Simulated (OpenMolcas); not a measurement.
# CH6GeSi (SMILES [CH2]1[SiH2][GeH2]1): a chain of runs

Aim: a single-point energy (HF/ANO-RCC-MB), then the energy (CASSCF(2,2)/ANO-RCC-VDZP), then an energy scan (CASPT2(2,2)/ANO-RCC-VDZP), then the energy along one coordinate (SC-NEVPT2(2,2)/ANO-RCC-VDZP), then an energy scan (MC-PDFT[tPBE](2,2)/ANO-RCC-VDZP) of CH6GeSi. 

Program for the calculation: OpenMolcas 26.06.

### 1 The structure to begin with

The species is CH6GeSi (9 atoms), meant as a singlet with charge 0. As SMILES, `[CH2]1[SiH2][GeH2]1`. The shape is that of a PBE0-D4/def2-TZVP optimisation.

Bond lengths: C1–Si2 1.880 Å, C1–Ge3 2.007 Å, Si2–Ge3 2.297 Å, C1–H4 1.087 Å, C1–H5 1.087 Å, Si2–H6 1.482 Å, Si2–H7 1.482 Å, Ge3–H8 1.529 Å, Ge3–H9 1.529 Å. Some angles: C1–Si2–Ge3 56.4°, Si2–C1–Ge3 72.4°, C1–Ge3–Si2 51.3°, C1–Si2–H6 117.1°, C1–Si2–H7 117.1°, Ge3–Si2–H6 121.0°, Ge3–Si2–H7 120.9°, Si2–C1–H4 117.9°, Si2–C1–H5 117.9°, Ge3–C1–H4 115.8°.

### 2 The energy at HF/ANO-RCC-MB (DKH2) (run 1)

coord.xyz

```xyz
9

C     -0.726700     0.082100    -0.693700
Si     0.887500     0.879500    -0.151400
Ge    -0.040700    -0.948100     0.885700
H     -1.647500     0.636600    -0.532900
H     -0.737600    -0.453300    -1.639500
H      0.802100     2.227300     0.458900
H      2.050400     0.731400    -1.058000
H      0.399400    -2.377500     0.568600
H     -0.898400    -0.824300     2.145300
```

step1.inp

```
&GATEWAY
  COORD=coord.xyz
  BASIS=ANO-RCC-MB
  GROUP=NoSym

&SEWARD

&SCF
  PRORBITALS=0

&LOCALISATION
  OCCUPIED
  FREEZE
  PIPEK-MEZEY

&LOCALISATION
  FILEORB=$Project.LocOrb
  VIRTUAL
  PIPEK-MEZEY
```

Command:

```sh
$ export MOLCAS_MEM=1860
$ pymolcas step1.inp > step1.log
```

Log:

```text
--- Start Module: gateway ---
[...]
--- Stop Module: gateway /rc=_RC_ALL_IS_WELL_ ---
[...]
      Basis functions           38
[...]
       Convergence after   9 Iterations
[...]
::    Total SCF energy                              -2427.7198570338
[...]
      Total spin, S                                     0.0000000000
[...]
      Total electronic charge=   58.000000
      Total            charge=   -0.000000
[...]
      Dipole Moment (debye):
      Origin of the operator (angstrom)=    0.1090   -0.3715    0.4407
                   X= -1.2346E-01               Y=  9.3134E-02               Z= -1.9279E-01           Total=  2.4715E-01
      Quadrupole Moment (debye*angstrom):
[...]
--- Start Module: localisation ---
[...]
--- Stop Module: localisation /rc=_RC_ALL_IS_WELL_ ---
--- Start Module: localisation ---
[...]
--- Stop Module: localisation /rc=_RC_ALL_IS_WELL_ ---
[...]
```

Run time: 8.7 s. Hardware: 1 thread of Intel Xeon Platinum 8259CL at 2.50GHz (Skylake/Cascade Lake), shared host; peak memory 0.39 GiB.

### 3 The energy at CASSCF(2,2)/ANO-RCC-VDZP (DKH2, RICD fitting) (run 2)

coord.xyz is that of step 2.

step2.input

```
* CH6GeSi CASSCF

&GATEWAY
  Coord=coord.xyz
  Basis=ANO-RCC-MB
  Group=NoSym

&SEWARD

&RASSCF
  FileOrb=$CurrDir/step1.LocOrb
  Alter=2
  1 22 29
  1 30 32
  Spin=1
  Nactel=2 0 0
  Inactive=28
  Ras2=2
  OrbListing=Nothing
>>> COPY $Project.RunFile RUNFIL1
>>> COPY $Project.RasOrb INPORB

&GATEWAY
  Coord=coord.xyz
  Basis=ANO-RCC-VDZP
  Group=NoSym
  RICD

&SEWARD
>>> COPY $Project.RunFile RUNFIL2

&EXPBAS

&RASSCF
  FileOrb=$Project.ExpOrb
  Spin=1
  Nactel=2 0 0
  Inactive=28
  Ras2=2
  OrbListing=Nothing
```

Command:

```sh
$ export MOLCAS_MEM=1860
$ pymolcas step2.input > step2.log
```

Log:

```text
--- Start Module: gateway ---
[...]
      Basis functions           38
[...]
      Number of active orbitals                  2
[...]
      Spin quantum number                      0.0
[...]
      Active orbitals                            2
[...]
      Number of CSFs                             3
[...]
      Number of root(s) required                 1
[...]
      Convergence after  9 iterations
[...]
      printout of CI-coefficients larger than  0.05 for root  1
      energy=   -2427.734305
      conf/sym  11     Coeff  Weight
             1  20   0.99324 0.98653
             3  02  -0.11607 0.01347
      Natural orbitals and occupation numbers for root  1
      sym 1:   1.973057   0.026943
      ************************************************************************************************************************
      *                                                    Final results                                                     *
[...]
::    RASSCF root number  1 Total energy:  -2427.73430521
[...]
      Basis functions           89
[...]
      Convergence after 14 iterations
[...]
      Natural orbitals and occupation numbers for root  1
      sym 1:   1.976074   0.023926
      ************************************************************************************************************************
      *                                                    Final results                                                     *
[...]
::    RASSCF root number  1 Total energy:  -2427.91716793
[...]
      Total electronic charge=   58.000000
      Total            charge=   -0.000000
[...]
      Dipole Moment (debye):
      Origin of the operator (angstrom)=    0.1090   -0.3715    0.4407
                   X= -1.0743E-02               Y=  1.1885E-01               Z= -2.5174E-01           Total=  2.7859E-01
      Quadrupole Moment (debye*angstrom):
[...]
```

It took 23 s on 1 thread of Intel Xeon Platinum 8259CL at 2.50GHz (Skylake/Cascade Lake), shared host; peak memory 0.39 GiB.

### 4 An energy scan at CASPT2(2,2)/ANO-RCC-VDZP (DKH2, RICD fitting, ipea shift 0.25 Eh, pt2 variant SS) (run 3)

step3.inp

```
>>> EXPORT MOLCAS_PRINT=2
>>> COPY $CurrDir/step2.RasOrb $Project.RasOrb
>>> ForEach K in (1, 2, 3, 4, 5, 6, 7, 8, 9)

&GATEWAY
  Coord = $CurrDir/point$K.xyz
  Basis = ANO-RCC-VDZP
  Group = NoSym
  RICD

&SEWARD

&RASSCF
  FileOrb = $Project.RasOrb
  Spin = 1
  Nactel = 2 0 0
  Inactive = 28
  Ras2 = 2
  OrbListing = Nothing

&CASPT2
  Imaginary = 0.2
  Frozen = 15
>>> EndDo
```

Command:

```sh
$ export MOLCAS_MEM=1860
$ pymolcas step3.inp > step3.log
```

Log:

```text
[...]
      Basis functions           89
[...]
      Number of active orbitals                  2
[...]
      Spin quantum number                      0.0
[...]
      Active orbitals                            2
[...]
      Number of CSFs                             3
[...]
      Number of root(s) required                 1
[...]
      Convergence after 14 iterations
[...]
      printout of CI-coefficients larger than  0.05 for root  1
      energy=   -2427.907212
      conf/sym  11     Coeff  Weight
             1  20   0.99579 0.99159
             3  02  -0.09169 0.00841
      Natural orbitals and occupation numbers for root  1
      sym 1:   1.983185   0.016815
      ************************************************************************************************************************
      *                                                    Final results                                                     *
[...]
::    RASSCF root number  1 Total energy:  -2427.90721208
[...]
::    CASPT2 Root  1     Total energy:  -2428.42348738
[...]
      Convergence after  9 iterations
[...]
      Natural orbitals and occupation numbers for root  1
      sym 1:   1.976061   0.023939
      ************************************************************************************************************************
      *                                                    Final results                                                     *
[...]
      Convergence after 14 iterations
[...]
      Convergence after 16 iterations
[...]
      Convergence after 14 iterations
[...]
::    RASSCF root number  1 Total energy:  -2427.79881979
[...]
::    CASPT2 Root  1     Total energy:  -2428.30056656
[...]
      Convergence after 13 iterations
[...]
::    RASSCF root number  1 Total energy:  -2427.79598273
[...]
      Reference weight:           0.86018
[...]
::    CASPT2 Root  1     Total energy:  -2428.29714518
[...]
```

Run time: 2.2 min. Hardware: 1 thread of Intel Xeon Platinum 8259CL at 2.50GHz (Skylake/Cascade Lake), shared host; peak memory 0.25 GiB.

The scan, from its lowest point:

```
H8–Ge3 (Å)  energy (kJ/mol)
     1.376             18.5
     1.529              0.0
     1.682             19.9
     1.911             78.9
     2.217            165.7
     2.599            251.3
     3.058            311.0
     3.669            341.2
     4.587            350.2
```

### 5 An energy scan at SC-NEVPT2(2,2)/ANO-RCC-VDZP (DKH2, RICD fitting, pt2 variant SC-NEVPT2) (run 4)

step4.input

```
* CH6GeSi NEVPT2
>>> EXPORT MOLCAS_PRINT=2
>>> COPY $CurrDir/step2.RasOrb $Project.RasOrb
>>> ForEach K in (1, 2, 3, 4, 5, 6, 7, 8, 9)
&GATEWAY
Coord=$CurrDir/point$K.xyz
Basis=ANO-RCC-VDZP
Group=NoSym
RICD
&SEWARD
&RASSCF
FileOrb=$Project.RasOrb
Spin=1
Nactel=2 0 0
Inactive=28
Ras2=2
OrbListing=Nothing
&CASPT2
SC-NEVPT2
Frozen=15
>>> EndDo
```

Command:

```sh
$ export MOLCAS_MEM=1860
$ pymolcas step4.input > step4.log
```

Log:

```text
--- Start Module: gateway ---
[...]
      Basis functions           89
[...]
      Number of active orbitals                  2
[...]
      Spin quantum number                      0.0
[...]
      Active orbitals                            2
[...]
      Number of CSFs                             3
[...]
      Number of root(s) required                 1
[...]
      Convergence after 14 iterations
[...]
      printout of CI-coefficients larger than  0.05 for root  1
      energy=   -2427.907212
      conf/sym  11     Coeff  Weight
             1  20   0.99579 0.99159
             3  02  -0.09169 0.00841
      Natural orbitals and occupation numbers for root  1
      sym 1:   1.983185   0.016815
      ************************************************************************************************************************
      *                                                    Final results                                                     *
[...]
::    RASSCF root number  1 Total energy:  -2427.90721208
[...]
::    SC-NEVPT2 Root  1     Total energy:  -2428.41841942
[...]
      Convergence after  9 iterations
[...]
      Natural orbitals and occupation numbers for root  1
      sym 1:   1.976061   0.023939
      ************************************************************************************************************************
      *                                                    Final results                                                     *
[...]
      Convergence after 14 iterations
[...]
      Convergence after 16 iterations
[...]
      Convergence after 14 iterations
[...]
::    RASSCF root number  1 Total energy:  -2427.79881979
[...]
::    SC-NEVPT2 Root  1     Total energy:  -2428.29934586
[...]
      Convergence after 13 iterations
[...]
::    RASSCF root number  1 Total energy:  -2427.79598273
[...]
::    SC-NEVPT2 Root  1     Total energy:  -2428.29622047
[...]
```

Wall time 2.2 min (1 thread of Intel Xeon Platinum 8259CL at 2.50GHz (Skylake/Cascade Lake), shared host); peak memory 0.25 GiB.

The scan, from its lowest point:

```
H8–Ge3 (Å)  energy (kJ/mol)
     1.376             20.5
     1.529              0.0
     1.682             18.5
     1.911             76.0
     2.217            161.7
     2.599            246.3
     3.058            304.6
     3.669            333.1
     4.587            341.3
```

### 6 An energy scan at MC-PDFT[tPBE](2,2)/ANO-RCC-VDZP (DKH2, RICD fitting) (run 5)

step5.inp

```
>>> COPY $CurrDir/step2.RasOrb $Project.RasOrb
>>> ForEach K in (1, 2, 3, 4, 5, 6, 7, 8, 9)
&gateway
coord=$CurrDir/point$K.xyz
basis=ANO-RCC-VDZP
group=NoSym
ricd
&seward
&rasscf
fileorb=$Project.RasOrb
spin=1
nactel=2 0 0
inactive=28
ras2=2
orblisting=Nothing
&mcpdft
ksdft=T:PBE
>>> EndDo
```

Command:

```sh
$ export MOLCAS_MEM=1860
$ pymolcas step5.inp > step5.log
```

Log:

```text
--- Start Module: gateway ---
[...]
      Basis functions           89
[...]
      Number of active orbitals                  2
[...]
      Spin quantum number                      0.0
[...]
      Active orbitals                            2
[...]
      Number of CSFs                             3
[...]
      Number of root(s) required                 1
[...]
      Convergence after 14 iterations
[...]
      printout of CI-coefficients larger than  0.05 for root  1
      energy=   -2427.907212
      conf/sym  11     Coeff  Weight
             1  20   0.99579 0.99159
             3  02  -0.09169 0.00841
      Natural orbitals and occupation numbers for root  1
      sym 1:   1.983185   0.016815
      ************************************************************************************************************************
      *                                                    Final results                                                     *
[...]
::    RASSCF root number  1 Total energy:  -2427.90721208
[...]
::    MCPDFT root number  1 Total energy:  -2429.99833130
[...]
      Convergence after  9 iterations
[...]
      Natural orbitals and occupation numbers for root  1
      sym 1:   1.976061   0.023939
      ************************************************************************************************************************
      *                                                    Final results                                                     *
[...]
      Convergence after 14 iterations
[...]
      Convergence after 16 iterations
[...]
      Convergence after 14 iterations
[...]
::    RASSCF root number  1 Total energy:  -2427.79881979
[...]
::    MCPDFT root number  1 Total energy:  -2429.87665712
[...]
      Convergence after 13 iterations
[...]
::    RASSCF root number  1 Total energy:  -2427.79598273
[...]
::    MCPDFT root number  1 Total energy:  -2429.87414556
[...]
```

Wall time 2.5 min (1 thread of Intel Xeon Platinum 8259CL at 2.50GHz (Skylake/Cascade Lake), shared host); peak memory 0.25 GiB.

The scan, from its lowest point:

```
H8–Ge3 (Å)  energy (kJ/mol)
     1.376             22.7
     1.529              0.0
     1.682             15.4
     1.911             69.3
     2.217            153.9
     2.599            243.3
     3.058            309.7
     3.669            342.2
     4.587            348.8
```

### 7 Outcome

| quantity | value |
| --- | --- |
| run 1, HF/ANO-RCC-MB: total energy | -2427.71986 Eh |
| run 1, HF/ANO-RCC-MB: dipole moment | 0.25 D |
| run 1, HF/ANO-RCC-MB: HOMO energy | -9.83 eV |
| run 1, HF/ANO-RCC-MB: LUMO energy | 3.01 eV |
| run 1, HF/ANO-RCC-MB: HOMO–LUMO gap | 12.85 eV |
| run 2, CASSCF(2,2)/ANO-RCC-VDZP: total energy | -2427.91717 Eh |
| run 2, CASSCF(2,2)/ANO-RCC-VDZP: dipole moment (CASSCF density) | 0.28 D |
| run 3, CASPT2(2,2)/ANO-RCC-VDZP: lowest energy of the scan | -2428.43053 Eh |
| run 4, SC-NEVPT2(2,2)/ANO-RCC-VDZP: lowest energy of the scan | -2428.42622 Eh |
| run 5, MC-PDFT[tPBE](2,2)/ANO-RCC-VDZP: lowest energy of the scan | -2430.00700 Eh |

What this shows: Mulliken charges (run 2, CASSCF(2,2)/ANO-RCC-VDZP) run from -0.40 on C1 to +0.71 on Ge3; they depend strongly on the basis.
